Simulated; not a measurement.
**C2H4BClO2 (SMILES CC(=O)OBCl): CCSDT/MINI (sfX2C)**

What is the vertical singlet–triplet gap of C2H4BClO2 at CCSDT/MINI (sfX2C)? 

The results are computed with an electronic-structure code.

## 1. The system as given

C2H4BClO2 has 10 atoms, charge 0, and is taken as a singlet. As SMILES, `CC(=O)OBCl`. Geometry: relaxed at PBE0-D4/def2-TZVP. This is one conformer, not always the lowest.

Bond lengths: C1–C2 1.491 Å, C2–O3 1.190 Å, C2–O4 1.380 Å, O4–B5 1.361 Å, B5–Cl6 1.745 Å, C1–H7 1.092 Å, C1–H8 1.092 Å, C1–H9 1.087 Å, B5–H10 1.186 Å. Some angles: C1–C2–O3 126.8°, C1–C2–O4 110.6°, O3–C2–O4 122.6°, C2–O4–B5 122.1°, O4–B5–Cl6 116.7°, C2–C1–H7 109.7°, C2–C1–H8 109.3°, C2–C1–H9 109.9°, O4–B5–H10 123.0°, Cl6–B5–H10 120.2°.

## 2. Energy and forces at CCSDT/MINI (sfX2C)

in.yaml

```yaml
crystal:
  periodic: [false, false, false]
  atoms:
    - symbol: C
      position_ang: [0.215000, -1.656600, -0.156000]
    - symbol: C
      position_ang: [0.585700, -0.230900, 0.073500]
    - symbol: O
      position_ang: [1.685000, 0.223600, 0.105500]
    - symbol: O
      position_ang: [-0.541700, 0.534200, 0.292100]
    - symbol: B
      position_ang: [-0.547800, 1.882400, 0.106700]
    - symbol: Cl
      position_ang: [-1.982000, 2.737700, 0.612600]
    - symbol: H
      position_ang: [-0.447900, -1.730400, -1.020500]
    - symbol: H
      position_ang: [-0.341700, -2.029000, 0.706400]
    - symbol: H
      position_ang: [1.111000, -2.251200, -0.312900]
    - symbol: H
      position_ang: [0.347500, 2.469100, -0.404400]
basis:
  gaussian: {orbitals: MINI.json}
hamiltonian: {pseudopotentials: {relativity: scalar}}
correlation: {method: ccsdt}
accuracy: high
output: {forces: true}
```

The basis set MINI is read from a file made from the Basis Set Exchange's data (not shown).

The run is started by

```console
$ dft run in.yaml --threads 1 --pin off --max-ram 2610MiB --events-out events.jsonl --progress --plain --runs-dir runs
```

The log of the run:

```text
Warning: RAYON_NUM_THREADS=1 ignored (pool sized by the plan → 1); use --threads N
Functional definition: HF
  name "HF"
  exchange = exact_x
  correlation = 0
815 factors; integrals over basis functions are off by at most 2.6e-8 eV
mean field evaluation 1: about -19293.3339 eV, gradient 3.5e1 eV
mean field evaluation 2: about -19293.5647 eV, gradient 3.5e1 eV
mean field evaluation 4: about -19297.9089 eV, gradient 3.3e0 eV
mean field evaluation 8: about -19297.9774 eV, gradient 2.0e-1 eV
mean field evaluation 16: about -19296.7089 eV, gradient 2.0e1 eV
mean field -19297.97759376 eV, -709.1875959315 hartree, gradient 3.9e-8 eV, S^2 0.000000; 0 other end points of the search recorded, 0 dependent functions left out
10 core orbitals not correlated: weight in the atoms' cores, before any rotation towards them, 1.000 or more for the frozen orbitals, at most 0.000 for the correlated occupied ones
reference -19297.97759376 eV, -709.1875959315 hartree; 17, 17 occupied and 11, 11 virtual orbitals, 815 factors
second order -6.28568902 eV of doubles, -0.00000000 eV of singles
cycle   1  -6.82484057 eV  change   -5.4e-1 eV  update   1.2e-1
cycle   2  -7.36989960 eV  change   -5.5e-1 eV  update   5.0e-2
cycle   3  -7.60818701 eV  change   -2.4e-1 eV  update   2.6e-2
cycle   4  -7.62007672 eV  change   -1.2e-2 eV  update   6.1e-3
cycle   5  -7.61737198 eV  change    2.7e-3 eV  update   3.1e-3
cycle   6  -7.61685883 eV  change    5.1e-4 eV  update   8.8e-4
cycle   7  -7.61681770 eV  change    4.1e-5 eV  update   4.3e-4
cycle   8  -7.61678872 eV  change    2.9e-5 eV  update   1.9e-4
cycle   9  -7.61679416 eV  change   -5.4e-6 eV  update   9.4e-5
cycle  10  -7.61680820 eV  change   -1.4e-5 eV  update   4.1e-5
cycle  11  -7.61680001 eV  change    8.2e-6 eV  update   2.0e-5
cycle  12  -7.61680465 eV  change   -4.6e-6 eV  update   1.1e-5
cycle  13  -7.61680746 eV  change   -2.8e-6 eV  update   4.7e-6
cycle  14  -7.61681215 eV  change   -4.7e-6 eV  update   2.7e-6
cycle  15  -7.61681358 eV  change   -1.4e-6 eV  update   1.2e-6
cycle  16  -7.61681376 eV  change   -1.8e-7 eV  update   5.3e-7
cycle  17  -7.61681388 eV  change   -1.2e-7 eV  update   2.3e-7
cycle  18  -7.61681374 eV  change    1.4e-7 eV  update   1.1e-7
cycle  19  -7.61681369 eV  change    5.1e-8 eV  update   5.7e-8
cycle  20  -7.61681368 eV  change    1.3e-8 eV  update   3.4e-8
cycle  21  -7.61681326 eV  change    4.2e-7 eV  update   7.9e-8
cycle  22  -7.61681321 eV  change    4.5e-8 eV  update   2.7e-8
cycle  23  -7.61681317 eV  change    4.4e-8 eV  update   1.3e-8
cycle  24  -7.61681316 eV  change    1.0e-8 eV  update   4.9e-9
cycle  25  -7.61681316 eV  change  -3.0e-10 eV  update   2.0e-9
the calculation of the forces begins
Total energy: -19305.59440692 eV, -709.4675086523 hartree
Relativity: scalar
Atom 0 at     0.215000    -1.656600    -0.156000 Å, force    -0.264630    -0.025808    -0.021732 eV/Å
Atom 1 at     0.585700    -0.230900     0.073500 Å, force    -6.080841    -3.982749    -0.638117 eV/Å
Atom 2 at     1.685000     0.223600     0.105500 Å, force    12.519468     5.196393     0.409294 eV/Å
Atom 3 at    -0.541700     0.534200     0.292100 Å, force    -4.583965    -0.414405     1.404436 eV/Å
Atom 4 at    -0.547800     1.882400     0.106700 Å, force     0.587024    -1.144939    -0.009625 eV/Å
Atom 5 at    -1.982000     2.737700     0.612600 Å, force    -4.416338     2.835417     1.516373 eV/Å
Atom 6 at    -0.447900    -1.730400    -1.020500 Å, force    -2.663252    -0.437094    -3.520072 eV/Å
Atom 7 at    -0.341700    -2.029000     0.706400 Å, force    -2.241854    -1.638427     3.466424 eV/Å
Atom 8 at     1.111000    -2.251200    -0.312900 Å, force     3.749035    -2.569629    -0.674674 eV/Å
Atom 9 at     0.347500     2.469100    -0.404400 Å, force     3.395353     2.181242    -1.932308 eV/Å
Dipole moment:    -0.019334    -0.491624    -0.086474 e Å
```

Wall time 22 s (1 thread of Intel Xeon 6975P-C (Granite Rapids), shared host); peak memory 0.35 GiB.

## 3. The triplet, same level

Edit in.yaml of step 2 so:

```diff
@@ -25,5 +25,6 @@
   gaussian: {orbitals: MINI.json}
+magnetization: {spin_polarized: true, initial_magnetization: 2}
 hamiltonian: {pseudopotentials: {relativity: scalar}}
+output: {forces: true}
 correlation: {method: ccsdt}
 accuracy: high
-output: {forces: true}
```

The basis set MINI is read from a file made from the Basis Set Exchange's data (not shown).

The run is started by

```console
$ dft run in.yaml --threads 1 --pin off --max-ram 2610MiB --events-out events.jsonl --progress --plain --runs-dir runs
```

The log of the run:

```text
Warning: RAYON_NUM_THREADS=1 ignored (pool sized by the plan → 1); use --threads N
[... 21 lines left out ...]
10 core orbitals not correlated: weight in the atoms' cores, before any rotation towards them, 1.000 or more for the frozen orbitals, at most 0.000 for the correlated occupied ones
[... 50 lines left out ...]
Total energy: -19300.82894347 eV, -709.2923811006 hartree
[... 11 lines left out ...]
Dipole moment:     0.228488    -0.566253    -0.080562 e Å
```

Run time: 3.6 min. Hardware: 1 thread of Intel Xeon 6975P-C (Granite Rapids), shared host; peak memory 1.7 GiB.

## 4. Summary of results

Level: CCSDT/MINI (sfX2C), 10 core orbitals frozen.

```
                                             quantity          value
                                singlet: total energy  -709.46751 Eh
          singlet: dipole moment (correlated density)         2.40 D
singlet: correlation energy (10 core orbitals frozen)     -279.9 mEh
                               singlet: T1 diagnostic          0.014
                    singlet: largest force on an atom    13.561 eV/Å
                                triplet: total energy  -709.29238 Eh
          triplet: dipole moment (correlated density)         2.96 D
triplet: correlation energy (10 core orbitals frozen)     -233.6 mEh
           triplet: ⟨S²⟩ of the reference determinant          2.007
                               triplet: T1 diagnostic          0.023
                    triplet: largest force on an atom    23.798 eV/Å
     vertical energy of the triplet above the singlet       4.765 eV
```

What this shows: At this shape the triplet lies 4.77 eV (460 kJ/mol) above the singlet. The largest force (singlet) is 13.56 eV/Å: the shape isn't a stationary point for this species at this level. In a minimal basis such a difference can be off by several eV, whatever the method. Mulliken charges (singlet) run from -0.69 on C1 to +0.46 on C2. Mulliken charges (triplet) run from -0.66 on C1 to +0.32 on C2; they depend strongly on the basis.
